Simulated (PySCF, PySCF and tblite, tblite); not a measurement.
# 2-cyclohexen-1-amine (C6H11N): a scan of pyramidal angle, part 3 of 4

PySCF and tblite. Atoms count from 0.

### 13 Shieldings, coordinate held at -35.7: PBE0/pcSseg-1

The job: settings as JSON, then the geometry in Å.

```
{"job": {"kind": "nmr", "xc": "PBE0", "basis": "pcSseg-1", "every": 1, "pop": false}, "charge": 0, "multiplicity": 1}
N     -2.208525     1.013047     0.353420
C     -0.997950     0.580043    -0.333195
C      0.158999     1.402818     0.158650
C      1.377655     0.924251     0.340976
C      1.764201    -0.497155     0.068999
C      0.694829    -1.221111    -0.745017
C     -0.687069    -0.917251    -0.178239
H     -2.108854     0.867652     1.353157
H     -3.004602     0.467765     0.039813
H     -1.155224     0.802576    -1.399256
H     -0.077947     2.435317     0.367759
H      2.165645     1.564164     0.714707
H      2.721261    -0.522005    -0.458253
H      1.913669    -1.009458     1.026043
H      0.734829    -0.881806    -1.782404
H      0.881207    -2.297081    -0.735991
H     -0.710869    -1.178106     0.884083
H     -1.449053    -1.510849    -0.690838
```

Standard output:

```text
coarse grid: 14400 points
cycle   1  E = -289.5132205136  dE =  8.805e-01  |g| = 4.584e-01  |ddm| = 3.735e+00
cycle   2  E = -289.5032216197  dE =  9.999e-03  |g| = 5.200e-01  |ddm| = 9.232e-01
cycle   3  E = -289.5682314382  dE = -6.501e-02  |g| = 3.995e-02  |ddm| = 5.013e-01
cycle   4  E = -289.5684789694  dE = -2.475e-04  |g| = 1.930e-02  |ddm| = 5.435e-02
cycle   5  E = -289.5685478549  dE = -6.889e-05  |g| = 9.818e-03  |ddm| = 2.485e-02
cycle   6  E = -289.5685713107  dE = -2.346e-05  |g| = 1.763e-03  |ddm| = 9.391e-03
cycle   7  E = -289.5685720316  dE = -7.209e-07  |g| = 3.362e-04  |ddm| = 1.705e-03
final grid: 137336 points
cycle   8  E = -289.6096727943  dE = -4.499e-05  |g| = 8.568e-03  |ddm| = 3.795e-02
cycle   9  E = -289.6096655228  dE =  7.272e-06  |g| = 1.026e-02  |ddm| = 1.748e-02
cycle  10  E = -289.6096917495  dE = -2.623e-05  |g| = 4.910e-04  |ddm| = 9.537e-03
cycle  11  E = -289.6096917866  dE = -3.716e-08  |g| = 2.792e-04  |ddm| = 7.426e-04
cycle  12  E = -289.6096918048  dE = -1.821e-08  |g| = 7.561e-05  |ddm| = 2.792e-04
cycle  13  E = -289.6096918061  dE = -1.296e-09  |g| = 2.313e-05  |ddm| = 8.061e-05
cycle  14  E = -289.6096918063  dE = -1.232e-10  |g| = 3.330e-06  |ddm| = 2.229e-05
converged SCF energy = -289.6096918063

GIAO shielding tensors (ppm)
atom      isotropic    diamagn.    paramagn.     s11        s22        s33       span
  0 N      211.041     316.147    -105.106    178.999    208.190    245.933     66.934
  1 C      133.639     245.148    -111.509    114.492    133.364    153.059     38.567
  2 C       45.225     252.544    -207.319    -64.281     55.769    144.188    208.470
  3 C       51.025     254.383    -203.359    -59.728     56.085    156.717    216.445
  4 C      157.336     247.399     -90.063    147.287    160.922    163.800     16.513
  5 C      161.419     247.321     -85.902    157.131    162.407    164.719      7.589
  6 C      144.744     248.424    -103.680    126.663    145.858    161.713     35.050
  7 H       31.397      32.285      -0.888     25.873     29.268     39.051     13.178
  8 H       30.841      31.099      -0.258     24.475     27.925     40.124     15.649
  9 H       28.299      30.684      -2.386     24.032     28.297     32.567      8.534
 10 H       25.602      31.085      -5.482     23.501     25.604     27.702      4.202
 11 H       25.670      30.383      -4.713     23.434     26.160     27.416      3.982
 12 H       29.674      29.053       0.620     25.156     27.577     36.289     11.133
 13 H       29.597      29.817      -0.220     26.125     27.226     35.440      9.314
 14 H       30.132      30.938      -0.806     26.100     28.607     35.688      9.587
 15 H       29.991      29.882       0.110     24.848     28.245     36.881     12.033
 16 H       30.712      32.368      -1.656     27.410     30.299     34.427      7.017
 17 H       29.836      31.634      -1.798     25.860     29.119     34.528      8.668
```

It took 23 s on 1 thread of Intel Xeon Platinum 8488C, shared host; peak memory 0.84 GiB.

Key values: HOMO -6.59 eV, LUMO 0.48 eV; dipole 1.58 D.

### 14 Couplings, coordinate held at 43.5: B3LYP/pcJ-1+6-31G*

The job: settings as JSON, then the geometry in Å.

```
{"job": {"kind": "j", "xc": "B3LYP", "basis": {"default": "6-31G*", "H": "pcJ-1", "N": "pcJ-1"}, "nuclei": ["H", "N"], "every": 2, "pop": false}, "charge": 0, "multiplicity": 1}
N     -2.356191     0.673615     0.322629
C     -1.069662     0.428737    -0.356478
C      0.031366     1.337946     0.121461
C      1.277258     0.943176     0.323068
C      1.757920    -0.451446     0.069534
C      0.738836    -1.257083    -0.733093
C     -0.660625    -1.033490    -0.172186
H     -2.128851     0.602258     1.316859
H     -2.505257     1.679952     0.225893
H     -1.245369     0.617391    -1.426340
H     -0.255635     2.365880     0.310779
H      2.017872     1.639530     0.694595
H      2.714093    -0.414891    -0.459150
H      1.944841    -0.939063     1.032571
H      0.761527    -0.934642    -1.776238
H      0.992886    -2.318185    -0.702463
H     -0.669766    -1.271551     0.894152
H     -1.389171    -1.677324    -0.665289
```

Standard output:

```text
coarse grid: 14400 points
cycle   1  E = -289.9745053374  dE =  8.155e-01  |g| = 5.332e-01  |ddm| = 3.492e+00
cycle   2  E = -289.9445934046  dE =  2.991e-02  |g| = 6.528e-01  |ddm| = 1.165e+00
cycle   3  E = -290.0495560952  dE = -1.050e-01  |g| = 5.261e-02  |ddm| = 6.593e-01
cycle   4  E = -290.0500259809  dE = -4.699e-04  |g| = 2.317e-02  |ddm| = 6.591e-02
cycle   5  E = -290.0501363874  dE = -1.104e-04  |g| = 9.036e-03  |ddm| = 2.745e-02
cycle   6  E = -290.0501539884  dE = -1.760e-05  |g| = 2.460e-03  |ddm| = 1.003e-02
cycle   7  E = -290.0501554592  dE = -1.471e-06  |g| = 6.405e-04  |ddm| = 2.696e-03
final grid: 137336 points
cycle   8  E = -290.0092862863  dE = -5.526e-05  |g| = 7.536e-03  |ddm| = 3.055e-02
cycle   9  E = -290.0092773895  dE =  8.897e-06  |g| = 9.584e-03  |ddm| = 1.628e-02
cycle  10  E = -290.0093011605  dE = -2.377e-05  |g| = 7.951e-04  |ddm| = 9.539e-03
cycle  11  E = -290.0093012549  dE = -9.444e-08  |g| = 5.130e-04  |ddm| = 1.157e-03
cycle  12  E = -290.0093013218  dE = -6.689e-08  |g| = 8.396e-05  |ddm| = 5.180e-04
cycle  13  E = -290.0093013234  dE = -1.642e-09  |g| = 2.678e-05  |ddm| = 1.044e-04
cycle  14  E = -290.0093013236  dE = -1.713e-10  |g| = 3.787e-06  |ddm| = 2.645e-05
converged SCF energy = -290.0093013236

Indirect spin-spin couplings (Hz)
  i      j    bonds     total        FC       PSO       DSO        SD
  0 N    7 H    1    -53.731   -50.342    -3.013    -0.262    -0.114
  0 N    8 H    1    -54.101   -50.638    -3.090    -0.249    -0.124
  0 N    9 H    2     -4.254    -4.208    -0.100     0.042     0.012
  0 N   10 H    3     -0.789    -0.835     0.003     0.009     0.035
  0 N   13 H    5     -0.204    -0.240    -0.052     0.079     0.009
  0 N   14 H    4      0.181     0.151    -0.047     0.098    -0.022
  0 N   15 H    4     -0.576    -0.614    -0.082     0.122    -0.001
  0 N   16 H    3     -2.198    -2.147    -0.039    -0.039     0.027
  0 N   17 H    3     -0.597    -0.635     0.047    -0.019     0.010
  7 H    8 H    2    -15.114   -15.993     4.041    -3.162         -
  7 H    9 H    3     15.899    16.387     2.942    -3.430         -
  7 H   10 H    4     -0.278    -0.312    -0.221     0.256         -
  7 H   12 H    6     -0.462    -0.107     0.733    -1.088         -
  7 H   13 H    6     -0.290    -0.198    -0.091    -0.001         -
  7 H   14 H    5     -0.265     0.051     0.999    -1.315         -
  7 H   15 H    5     -0.333    -0.059     0.718    -0.992         -
  7 H   17 H    4     -0.398    -0.226     0.720    -0.892         -
  8 H    9 H    3      2.555     2.531     0.344    -0.320         -
  8 H   11 H    5     -0.194     0.109     0.571    -0.874         -
  8 H   12 H    6     -0.227     0.104     0.852    -1.183         -
  8 H   13 H    6     -0.328    -0.064     0.808    -1.073         -
  8 H   14 H    5     -0.342    -0.133     0.853    -1.062         -
  8 H   15 H    5      0.173     0.489     1.189    -1.505         -
  8 H   17 H    4     -0.510    -0.317     1.747    -1.940         -
  9 H   10 H    3      1.904     2.129     0.595    -0.820         -
  9 H   11 H    4     -3.248    -2.679     1.004    -1.572         -
  9 H   12 H    5      2.646     2.960     0.594    -0.909         -
  9 H   13 H    5      4.896     5.394     1.055    -1.553         -
  9 H   14 H    4      0.207    -0.271    -1.176     1.654         -
  9 H   15 H    4     -0.902    -0.485     0.907    -1.324         -
  9 H   16 H    3     10.095    10.967     1.730    -2.602         -
  9 H   17 H    3      5.338     5.248    -0.106     0.196         -
 10 H   11 H    3     11.251    11.675    -0.066    -0.358         -
 10 H   12 H    4     -2.525    -1.945     1.048    -1.628         -
 10 H   13 H    4     -4.176    -3.592     1.015    -1.598         -
 10 H   14 H    5     -0.323     0.111     0.752    -1.186         -
 10 H   15 H    5     -0.380     0.216     1.202    -1.798         -
 10 H   16 H    4     -0.849    -0.418     0.859    -1.289         -
 10 H   17 H    4      0.978     1.522     1.321    -1.865         -
 11 H   12 H    3      6.100     6.079     0.245    -0.224         -
 11 H   13 H    3      2.715     2.918     0.612    -0.815         -
 11 H   14 H    4     -0.968    -0.503     0.898    -1.363         -
 11 H   15 H    4      0.555     1.079     1.255    -1.779         -
 11 H   16 H    5     -0.190     0.231     0.697    -1.118         -
 11 H   17 H    5     -0.293     0.303     1.217    -1.812         -
 12 H   13 H    2    -18.914   -18.675     1.842    -2.081         -
 12 H   14 H    3      5.650     5.578    -0.030     0.103         -
 12 H   15 H    3      1.573     1.776     0.511    -0.715         -
 12 H   16 H    4     -0.607    -0.118     1.115    -1.603         -
 12 H   17 H    4      0.804     1.301     1.236    -1.733         -
 13 H   14 H    3     11.475    12.336     1.793    -2.653         -
 13 H   15 H    3      6.058     5.979     0.024     0.055         -
 13 H   17 H    4     -0.963    -0.532     0.960    -1.391         -
 14 H   15 H    2    -13.410   -13.089     1.781    -2.102         -
 14 H   16 H    3     13.244    14.122     1.786    -2.664         -
 14 H   17 H    3      2.404     2.504     0.294    -0.394         -
 15 H   16 H    3      2.515     2.620     0.276    -0.382         -
 15 H   17 H    3      4.994     5.034     0.119    -0.158         -
 16 H   17 H    2    -13.208   -12.929     1.594    -1.873         -
```

Wall time 45 s (1 thread of Intel Xeon Platinum 8488C, shared host); peak memory 0.96 GiB.

Key values: HOMO -6.51 eV, LUMO 0.48 eV; dipole 1.62 D.

### 15 Couplings, coordinate held at -0.1: B3LYP/pcJ-1+6-31G*

The job: settings as JSON, then the geometry in Å.

```
{"job": {"kind": "j", "xc": "B3LYP", "basis": {"default": "6-31G*", "H": "pcJ-1", "N": "pcJ-1"}, "nuclei": ["H", "N"], "every": 2, "pop": false}, "charge": 0, "multiplicity": 1}
N     -2.224084     0.843297     0.394793
C     -1.020698     0.505790    -0.309251
C      0.128681     1.361366     0.160935
C      1.362998     0.918620     0.330891
C      1.786860    -0.490639     0.052368
C      0.728914    -1.240134    -0.753289
C     -0.650774    -0.982371    -0.160286
H     -2.213313     0.878916     1.392284
H     -3.075626     1.041214    -0.082155
H     -1.198503     0.718449    -1.372479
H     -0.126562     2.389642     0.378356
H      2.136412     1.579860     0.700018
H      2.741405    -0.488057    -0.480914
H      1.955608    -1.000184     1.007779
H      0.744692    -0.891345    -1.788626
H      0.948688    -2.309999    -0.756213
H     -0.647313    -1.234288     0.902495
H     -1.406338    -1.598429    -0.650997
```

Standard output:

```text
coarse grid: 14400 points
cycle   1  E = -289.9641863134  dE =  8.593e-01  |g| = 5.543e-01  |ddm| = 3.519e+00
cycle   2  E = -289.9288017895  dE =  3.538e-02  |g| = 6.893e-01  |ddm| = 1.144e+00
cycle   3  E = -290.0438886008  dE = -1.151e-01  |g| = 4.516e-02  |ddm| = 6.643e-01
cycle   4  E = -290.0442027559  dE = -3.142e-04  |g| = 2.524e-02  |ddm| = 7.127e-02
cycle   5  E = -290.0443364777  dE = -1.337e-04  |g| = 1.075e-02  |ddm| = 3.228e-02
cycle   6  E = -290.0443639407  dE = -2.746e-05  |g| = 2.923e-03  |ddm| = 1.162e-02
cycle   7  E = -290.0443660723  dE = -2.132e-06  |g| = 4.488e-04  |ddm| = 2.886e-03
final grid: 137336 points
cycle   8  E = -290.0043184219  dE = -5.419e-05  |g| = 7.037e-03  |ddm| = 2.761e-02
cycle   9  E = -290.0043114350  dE =  6.987e-06  |g| = 8.801e-03  |ddm| = 1.529e-02
cycle  10  E = -290.0043314453  dE = -2.001e-05  |g| = 5.002e-04  |ddm| = 8.886e-03
cycle  11  E = -290.0043314746  dE = -2.934e-08  |g| = 3.596e-04  |ddm| = 8.445e-04
cycle  12  E = -290.0043315062  dE = -3.157e-08  |g| = 9.399e-05  |ddm| = 3.812e-04
cycle  13  E = -290.0043315083  dE = -2.125e-09  |g| = 2.546e-05  |ddm| = 1.061e-04
cycle  14  E = -290.0043315085  dE = -1.553e-10  |g| = 3.675e-06  |ddm| = 2.553e-05
converged SCF energy = -290.0043315085

Indirect spin-spin couplings (Hz)
  i      j    bonds     total        FC       PSO       DSO        SD
  0 N    7 H    1    -98.507   -94.805    -2.894    -0.337    -0.470
  0 N    8 H    1   -101.830   -98.121    -2.899    -0.320    -0.490
  0 N    9 H    2      1.421     1.517    -0.134     0.046    -0.007
  0 N   10 H    3     -2.346    -2.394     0.078    -0.035     0.006
  0 N   11 H    4      0.661     0.628    -0.081     0.120    -0.006
  0 N   12 H    5     -0.278    -0.332    -0.076     0.128     0.002
  0 N   13 H    5     -1.434    -1.471    -0.043     0.074     0.006
  0 N   14 H    4      0.202     0.151    -0.040     0.099    -0.007
  0 N   15 H    4     -0.507    -0.553    -0.069     0.125    -0.010
  0 N   16 H    3     -1.911    -1.913     0.024    -0.037     0.015
  0 N   17 H    3     -0.355    -0.416     0.071     0.006    -0.016
  7 H    8 H    2     10.720     9.399     7.368    -6.046         -
  7 H    9 H    3     12.879    13.213     3.331    -3.666         -
  7 H   11 H    5     -0.239     0.040     0.466    -0.745         -
  7 H   12 H    6     -0.381    -0.044     0.805    -1.143         -
  7 H   13 H    6     -0.162    -0.050     0.102    -0.214         -
  7 H   14 H    5     -0.153     0.145     1.107    -1.405         -
  7 H   15 H    5     -0.310    -0.030     0.837    -1.117         -
  7 H   17 H    4     -0.288    -0.090     0.994    -1.192         -
  8 H    9 H    3      8.122     7.976     0.127     0.019         -
  8 H   12 H    6     -0.315    -0.019     1.013    -1.308         -
  8 H   13 H    6     -0.179     0.050     1.038    -1.267         -
  8 H   14 H    5     -0.197    -0.031     0.742    -0.908         -
  8 H   15 H    5     -0.157     0.107     1.007    -1.271         -
  8 H   16 H    4     -0.208    -0.076     1.572    -1.704         -
  8 H   17 H    4     -0.220    -0.173     0.348    -0.395         -
  9 H   10 H    3      2.162     2.378     0.602    -0.817         -
  9 H   11 H    4     -3.886    -3.321     0.999    -1.563         -
  9 H   12 H    5      3.010     3.323     0.602    -0.915         -
  9 H   13 H    5      5.563     6.056     1.050    -1.542         -
  9 H   14 H    4      0.161    -0.329    -1.196     1.686         -
  9 H   15 H    4     -1.022    -0.616     0.900    -1.306         -
  9 H   16 H    3      9.746    10.605     1.724    -2.584         -
  9 H   17 H    3      5.528     5.425    -0.071     0.174         -
 10 H   11 H    3     11.400    11.820    -0.026    -0.394         -
 10 H   12 H    4     -2.470    -1.889     1.062    -1.644         -
 10 H   13 H    4     -4.186    -3.608     1.015    -1.593         -
 10 H   14 H    5     -0.309     0.120     0.760    -1.189         -
 10 H   15 H    5     -0.357     0.234     1.210    -1.800         -
 10 H   16 H    4     -0.817    -0.406     0.868    -1.279         -
 10 H   17 H    4      0.881     1.418     1.328    -1.865         -
 11 H   12 H    3      6.108     6.082     0.242    -0.216         -
 11 H   13 H    3      2.685     2.890     0.620    -0.825         -
 11 H   14 H    4     -0.958    -0.497     0.892    -1.353         -
 11 H   15 H    4      0.662     1.185     1.255    -1.778         -
 11 H   16 H    5     -0.163     0.255     0.699    -1.117         -
 11 H   17 H    5     -0.286     0.309     1.212    -1.807         -
 12 H   13 H    2    -18.520   -18.282     1.842    -2.080         -
 12 H   14 H    3      5.404     5.343    -0.007     0.068         -
 12 H   15 H    3      1.821     2.012     0.491    -0.682         -
 12 H   16 H    4     -0.626    -0.143     1.115    -1.599         -
 12 H   17 H    4      0.811     1.307     1.236    -1.732         -
 13 H   14 H    3     11.546    12.408     1.797    -2.659         -
 13 H   15 H    3      5.683     5.612     0.039     0.032         -
 13 H   17 H    4     -0.953    -0.524     0.948    -1.376         -
 14 H   15 H    2    -13.347   -13.039     1.775    -2.083         -
 14 H   16 H    3     13.295    14.172     1.787    -2.665         -
 14 H   17 H    3      2.294     2.392     0.306    -0.404         -
 15 H   16 H    3      2.347     2.464     0.305    -0.422         -
 15 H   17 H    3      5.005     5.037     0.105    -0.137         -
 16 H   17 H    2    -12.982   -12.715     1.618    -1.885         -
```

Run time: 45 s. Hardware: 1 thread of Intel Xeon Platinum 8488C, shared host; peak memory 0.97 GiB.

Key values: HOMO -5.61 eV, LUMO 0.64 eV; dipole 0.30 D.

(Part 3 of 4 ends here.)
